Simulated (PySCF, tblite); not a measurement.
# C4H7ClGeO: geometry, infrared bands and NMR shifts

Aim: predict the infrared bands and NMR shifts of C4H7ClGeO (`O=C1C[C@@H](Cl)[C@@H]1[GeH3]`).

The runs use tblite 0.8.0 and PySCF 2.14.0, with density-fitted response routines of our own; the level of theory stands in each step. All values are computed, except where a source is named. Atoms are numbered from 0 throughout.

### 1 The starting structure

14 atoms, charge 0, multiplicity 1; geometry from: force field or distance geometry start.

Bonds of the start (Å): O0–C1 1.22, C1–C2 1.51, C2–C3 1.50, C3–Cl4 1.77, C3–C5 1.49, C5–Ge6 1.96, C5–C1 1.51, C2–H7 1.12, C2–H8 1.11, C3–H9 1.12, C5–H10 1.11, Ge6–H11 1.56, Ge6–H12 1.54, Ge6–H13 1.55.

### 2 Geometry optimisation with GFN2-xTB

The job: settings as JSON, then the geometry in Å.

```
{"job": {"kind": "relax", "xc": "GFN2-xTB", "basis": "xTB"}, "charge": 0, "multiplicity": 1}
O     -0.685700     1.996400     1.360500
C     -0.697000     1.038300     0.605800
C     -1.595200    -0.145400     0.317100
C     -0.692000    -0.704100    -0.738400
Cl    -1.396300    -0.659200    -2.365400
C      0.214200     0.448100    -0.450400
Ge     1.934200    -0.090400     0.314500
H     -2.579700     0.204100    -0.078100
H     -1.702800    -0.811400     1.198900
H     -0.287200    -1.709400    -0.448100
H      0.342400     1.144000    -1.306600
H      1.678500    -1.022100     1.537700
H      2.749200    -0.854600    -0.742500
H      2.716700     1.165100     0.772800
```

On the command line:

```bash
$ OMP_NUM_THREADS=1 python probes_run.py task.json out
```

This one command runs all jobs of the session in turn.

What it wrote:

```text
step      E/eV     max force
  0    -615.67410    3.006
  1    -615.88991    2.119
  2    -615.97110    1.488
  3    -616.03625    0.571
  4    -616.06005    0.357
  5    -616.07668    0.273
  6    -616.08718    0.222
  7    -616.09556    0.277
  8    -616.10085    0.211
  9    -616.10313    0.103
 10    -616.10399    0.065
 11    -616.10454    0.052
 12    -616.10512    0.066
 13    -616.10569    0.061
 14    -616.10622    0.067
 15    -616.10666    0.062
 16    -616.10699    0.050
 17    -616.10723    0.038
 18    -616.10741    0.031
 19    -616.10756    0.034
 20    -616.10769    0.030
 21    -616.10780    0.028
 22    -616.10791    0.034
 23    -616.10808    0.047
 24    -616.10832    0.052
 25    -616.10860    0.042
 26    -616.10885    0.033
 27    -616.10903    0.032
 28    -616.10923    0.043
 29    -616.10946    0.047
 30    -616.10965    0.031
 31    -616.10978    0.029
 32    -616.10987    0.027
 33    -616.10996    0.031
 34    -616.11007    0.030
 35    -616.11016    0.020
 36    -616.11021    0.016
 37    -616.11025    0.015
 38    -616.11029    0.016
 39    -616.11033    0.015
 40    -616.11035    0.015
 41    -616.11037    0.013
 42    -616.11039    0.011
 43    -616.11041    0.014
 44    -616.11044    0.014
 45    -616.11047    0.014
 46    -616.11050    0.015
 47    -616.11053    0.015
 48    -616.11056    0.015
 49    -616.11060    0.016
 50    -616.11064    0.018
 51    -616.11069    0.019
 52    -616.11073    0.014
 53    -616.11076    0.015
 54    -616.11079    0.013
 55    -616.11082    0.014
 56    -616.11085    0.013
 57    -616.11088    0.010
 58    -616.11090    0.010
 59    -616.11091    0.011
 60    -616.11093    0.015
 61    -616.11096    0.018
 62    -616.11098    0.012
 63    -616.11100    0.012
 64    -616.11101    0.012
 65    -616.11103    0.013
 66    -616.11106    0.019
 67    -616.11112    0.028
 68    -616.11121    0.032
 69    -616.11130    0.021
 70    -616.11137    0.020
 71    -616.11142    0.020
 72    -616.11149    0.027
 73    -616.11158    0.030
 74    -616.11167    0.024
 75    -616.11175    0.020
 76    -616.11179    0.018
 77    -616.11183    0.017
 78    -616.11188    0.016
 79    -616.11193    0.020
 80    -616.11199    0.017
 81    -616.11202    0.012
 82    -616.11203    0.007
```

Hardware: 1 thread of Arm Neoverse V1, shared host.

Along the way: (not every step is listed)

```
step  energy from step 0 (eV)  largest force (eV/Å)
   0                   0.0000                3.0063
   1                  -0.2158                2.1186
   2                  -0.2970                1.4884
   3                  -0.3622                0.5714
   4                  -0.3860                0.3567
   5                  -0.4026                0.2732
   6                  -0.4131                0.2219
   7                  -0.4215                0.2774
   8                  -0.4268                0.2110
  14                  -0.4321                0.0672
  20                  -0.4336                0.0297
  26                  -0.4348                0.0333
  32                  -0.4358                0.0269
  38                  -0.4362                0.0158
  44                  -0.4363                0.0142
  50                  -0.4365                0.0181
  56                  -0.4368                0.0130
  62                  -0.4369                0.0124
  68                  -0.4371                0.0318
  74                  -0.4376                0.0241
  77                  -0.4377                0.0175
  78                  -0.4378                0.0162
  79                  -0.4378                0.0201
  80                  -0.4379                0.0167
  81                  -0.4379                0.0121
  82                  -0.4379                0.0066
```

Close pairs (by a distance rule), those that changed most:

```
   bond  before (Å)  after (Å)  change (Å)
Ge6–H11       1.559      1.494      -0.064
Ge6–H13       1.549      1.487      -0.062
Ge6–H12       1.538      1.495      -0.043
  C3–C5       1.494      1.536      +0.042
  C2–C3       1.497      1.536      +0.039
  C3–H9       1.122      1.091      -0.031
  C2–H7       1.117      1.089      -0.028
 C5–Ge6       1.958      1.983      +0.025
```

The next job starts from the end point, and lists it.

### 3 Vibrational analysis with GFN2-xTB

The job: settings as JSON, then the geometry in Å.

```
{"job": {"kind": "ir", "xc": "GFN2-xTB", "basis": "xTB"}, "charge": 0, "multiplicity": 1}
O     -0.555633     1.879850     1.358158
C     -0.658818     0.977983     0.579266
C     -1.693136    -0.103903     0.344825
C     -0.748527    -0.714111    -0.701385
Cl    -1.415239    -0.789515    -2.347283
C      0.256119     0.425553    -0.475125
Ge     2.009908    -0.051086     0.317557
H     -2.625909     0.280069    -0.065338
H     -1.919108    -0.728509     1.208209
H     -0.381451    -1.714483    -0.467863
H      0.399349     1.084264    -1.330636
H      1.789382    -1.061823     1.395977
H      2.897457    -0.652603    -0.724119
H      2.644930     1.167841     0.885590
```

What it wrote:

```text
mode    cm-1     km/mol
  1      37.9      7.43
  2      73.7      0.86
  3      85.4      1.26
  4     142.0      0.98
  5     209.1     10.21
  6     319.2      1.57
  7     425.7      5.73
  8     456.7     25.83
  9     482.2     27.94
 10     540.4     28.09
 11     589.4     47.03
 12     638.0     17.60
 13     748.3    377.29
 14     758.9     19.28
 15     830.3    127.93
 16     846.1    120.66
 17     878.5     10.33
 18     925.5     15.74
 19    1006.8      8.28
 20    1025.6     37.46
 21    1052.6     27.36
 22    1062.0    111.77
 23    1081.4     30.18
 24    1136.7     12.38
 25    1194.1     18.34
 26    1202.6      6.69
 27    1226.6     46.25
 28    1401.9     20.98
 29    1841.6    473.56
 30    2008.0     98.84
 31    2085.7    387.89
 32    2127.8    353.84
 33    2944.6      9.29
 34    2967.6      5.29
 35    2994.6      6.58
 36    3007.6      2.09
```

Which atoms move in the most intense modes:

```
cm⁻¹  km/mol                         atoms
 748   377.3  H13 34 %, H11 31 %, H12 31 %
 830   127.9  H13 49 %, H12 28 %, H11 15 %
 846   120.7  H11 52 %, H12 34 %, H13 12 %
1062   111.8     C5 45 %, C1 15 %, C3 13 %
1842   473.6              C1 65 %, O0 34 %
2008    98.8  H12 46 %, H11 39 %, H13 15 %
2086   387.9            H11 52 %, H12 46 %
2128   353.8                      H13 84 %
```

### 4 Shielding tensors: PBE0/pcSseg-1

Same as in step 3 but for these lines:

```diff
@@ -1,2 +1,2 @@
-{"job": {"kind": "ir", "xc": "GFN2-xTB", "basis": "xTB"}, "charge": 0, "multiplicity": 1}
+{"job": {"kind": "nmr", "xc": "PBE0", "basis": "pcSseg-1"}, "charge": 0, "multiplicity": 1}
 O     -0.555633     1.879850     1.358158
```

Level: GIAO PBE0/pcSseg-1 NMR shielding, non-relativistic, gas phase.

What it wrote:

```text
coarse grid: 56936 points
cycle   1  E = -2767.9266166529  dE =  4.004e-01  |g| = 1.131e+00  |ddm| = 3.629e+00
cycle   2  E = -2767.5104733406  dE =  4.161e-01  |g| = 1.823e+00  |ddm| = 2.573e+00
cycle   3  E = -2768.0521412122  dE = -5.417e-01  |g| = 4.219e-01  |ddm| = 2.131e+00
cycle   4  E = -2768.0831904492  dE = -3.105e-02  |g| = 8.271e-02  |ddm| = 3.394e-01
cycle   5  E = -2768.0840726563  dE = -8.822e-04  |g| = 1.557e-02  |ddm| = 6.760e-02
cycle   6  E = -2768.0841180771  dE = -4.542e-05  |g| = 5.930e-03  |ddm| = 2.151e-02
cycle   7  E = -2768.0841253579  dE = -7.281e-06  |g| = 1.710e-03  |ddm| = 6.928e-03
final grid: 118432 points
cycle   8  E = -2768.0841964386  dE =  6.001e-07  |g| = 2.569e-03  |ddm| = 4.589e-03
cycle   9  E = -2768.0841941080  dE =  2.331e-06  |g| = 4.407e-03  |ddm| = 5.275e-03
cycle  10  E = -2768.0841976810  dE = -3.573e-06  |g| = 5.580e-04  |ddm| = 3.378e-03
cycle  11  E = -2768.0841977479  dE = -6.692e-08  |g| = 6.531e-05  |ddm| = 5.302e-04
cycle  12  E = -2768.0841977489  dE = -9.140e-10  |g| = 1.121e-05  |ddm| = 7.725e-05
converged SCF energy = -2768.0841977489

GIAO shielding tensors (ppm)
atom      isotropic    diamagn.    paramagn.     s11        s22        s33       span
  0 O     -321.421     398.986    -720.408   -867.492   -411.872    315.100   1182.592
  1 C      -23.402     249.194    -272.597   -115.124    -59.286    104.203    219.327
  2 C      125.853     254.876    -129.023     89.783    137.678    150.098     60.315
  3 C      135.003     246.346    -111.343     98.490    128.888    177.631     79.142
  4 Cl     757.625    1146.451    -388.825    575.540    641.468   1055.868    480.328
  5 C      127.237     256.136    -128.899     96.730    137.478    147.504     50.774
  6 Ge    1555.604    2754.696   -1199.091   1472.267   1534.278   1660.268    188.001
  7 H       28.208      29.369      -1.161     23.919     27.671     33.034      9.115
  8 H       27.900      29.700      -1.800     24.737     25.914     33.048      8.311
  9 H       27.502      29.907      -2.406     22.292     27.030     33.182     10.890
 10 H       28.166      31.221      -3.056     24.285     30.071     30.141      5.856
 11 H       28.309      28.815      -0.506     21.593     24.229     39.105     17.513
 12 H       27.949      28.540      -0.591     21.300     23.135     39.412     18.112
 13 H       27.906      28.664      -0.759     20.718     22.812     40.187     19.469
```

Run time: 40 s. Hardware: 1 thread of Arm Neoverse V1, shared host; peak memory 0.77 GiB.

Shifts follow as δ = σ(reference) − σ, with reference shieldings (ppm) from runs at the same level and on the same kind of geometry: ¹H TMS 31.72, ¹³C TMS 186.9, ¹⁷O H2O 336.1, ⁷³Ge GeMe4 1331, ³⁵Cl HCl 950. The references are single molecules in the gas phase, so shifts against H2O, NH3, PH3, H3PO4 or CFCl3 are not on the usual liquid scales and can be off by tens of ppm. Atoms listed in one row are averaged.

```
        atoms                                          environment  σ (ppm)  δ (ppm)
           C1                               ketone carbonyl carbon    -23.4    210.3
           C2                              sp3 CH2 α to a carbonyl    125.9     61.1
           C5                 sp3 CH bonded to Ge, α to a carbonyl    127.2     59.7
           C3                                  sp3 CH bonded to Cl    135.0     51.9
           H9                   hydrogen on an sp3 CH bonded to Cl    27.50     4.22
           H8               hydrogen on an sp3 CH2 α to a carbonyl    27.90     3.82
H11, H12, H13                  hydrogen on a germanium bonded to C    28.05     3.66
          H10  hydrogen on an sp3 CH bonded to Ge, α to a carbonyl    28.17     3.55
           H7               hydrogen on an sp3 CH2 α to a carbonyl    28.21     3.51
           O0                                        ketone oxygen   -321.4    657.5
          Cl4                                 chlorine bonded to C      758      192
          Ge6                           germanium bonded to C, 3 H     1556     -225
```

Charges from the same density, by scheme (e):

```
atoms  Mulliken    IAO  Hirshfeld  ESP fit
   O0     -0.34  -0.39      -0.24    -0.50
   C1      0.27   0.40       0.16     0.63
   C2     -0.12  -0.34      -0.08    -0.37
   C3     -0.23  -0.10       0.00    -0.08
  Cl4     -0.10  -0.10      -0.07    -0.14
   C5     -0.49  -0.42      -0.12    -0.30
  Ge6      0.31   0.50       0.32     0.24
```

Mayer bond orders: O0–C1 2.04, C1–C2 0.99, C2–C3 0.97, C3–Cl4 1.01, C3–C5 0.90, C5–Ge6 0.81, C5–C1 0.94.

Ring of atoms C1, C2, C3, C5: NICS(0) 7.5, NICS(1) -1.0, NICS(1)zz 1.7 ppm (means of both faces; NICS(1) differs between them: -2.3 and 0.4).

The fields below are evaluated on a grid from the run's orbitals.

Frontier orbitals at PBE0/pcSseg-1, with the share of their density that lies nearest to each atom:

```
orbital  energy (eV)                                       lies on
   HOMO        -7.48       O0 53 %; C2, C5 about 13 % each; C1 8 %
   LUMO        -1.13  C1 35 %; O0 23 %; H7, H8, H10 about 6 % each
```

ELF in a plane through or near 5 of the atoms.

Ten even steps from ' ' (0.00) to '@' (1.00):
```
                                                        
                                                        
                            ......                      
                      ..--****##**--..                  
                      --##%%%%%%%%++::                  
        ::##%%%%--    ==%%##::==##--..                  
      ..%%@@@@@@%%    ..++####%%**..                    
      ++@@@@@@@@@@==..  ..==--::==++::==%%%%**          
      --@@@@@@@@%%==::::==%%%%--****==%%@@@@@@--        
        --**##++::..==%%==--**==..::==%%@@@@@@::        
        ..::--::....==%%::%%::++::::..--==--::          
        --##%%%%++----**++**####==--::..                
      ..##@@@@@@%%--::::::--====**######**==::          
      ..%%@@@@@@@@--          --##..--==@@##++::        
        --@@@@@@%%::        ..**##--==--@@##++..        
            ..::..          --##%%@@%%%%##++--          
                            ::++##%%%%##++::..          
                              ..--==--::..              
                                                        
                                                        
```
The map spans 10.8 Å across and 9.8 Å up, centred on the molecule. Atoms in the plane (x, y in Å): O0 (0.3, 2.3), C1 (0.5, 1.1), Cl4 (1.7, -2.1), C5 (-0.2, -0.1), H13 (-2.8, 1.1).

On the surface of density 0.002 e/bohr³ the electrostatic potential runs from -1.50 V near O0 to 1.34 V near H9.

### 5 What came out

| quantity | value |
| --- | --- |
| strongest single infrared mode (GFN2-xTB) | 1842 cm⁻¹, 474 km/mol |
| zero-point energy (GFN2-xTB) | 57.7 kcal/mol |
| ¹³C shifts against TMS (PBE0/pcSseg-1) | 210.3, 61.1, 59.7, 51.9 ppm |
| ¹H shifts against TMS (PBE0/pcSseg-1, means over atoms taken as alike) | 4.22, 3.82, 3.66, 3.55, 3.51 ppm |
| ¹⁷O shifts against H2O (PBE0/pcSseg-1) | 657.5 ppm |
| ³⁵Cl shifts against HCl (PBE0/pcSseg-1) | 192 ppm |
| ⁷³Ge shifts against GeMe4 (PBE0/pcSseg-1) | -225 ppm |
| surface potential, least and greatest | -1.50 V and 1.34 V |

In words: Over 82 steps the energy fell by 0.438 eV; of the close pairs, Ge6–H11 changed most, 1.559 to 1.494 Å. No mode is imaginary among the 36: a minimum at this level. The strongest single mode, at 1842 cm⁻¹, moves mainly C1 and O0. GFN2-xTB is a fitted tight-binding method: band positions and strengths are rough. Its intensities can rank the bands wrongly. The most deshielded carbon is C1 (ketone carbonyl carbon), at 210.3 ppm: the double bond to the heteroatom, with no lone-pair donor beside it, deshields it most. The most deshielded hydrogen is H9 (hydrogen on an sp3 CH bonded to Cl), at 4.22 ppm: its carbon carries Cl, hence the downfield position. At PBE0/pcSseg-1: Shielding is most anisotropic at O0 (span 1183 ppm, paramagnetic term -720 ppm). By nearest atom (PBE0/pcSseg-1), the HOMO sits on O0 53 %; C2, C5 about 13 % each and the LUMO on C1 35 %; O0 23 %. Spin-orbit coupling is left out, which matters for shieldings and couplings at and beside the heavy atoms.
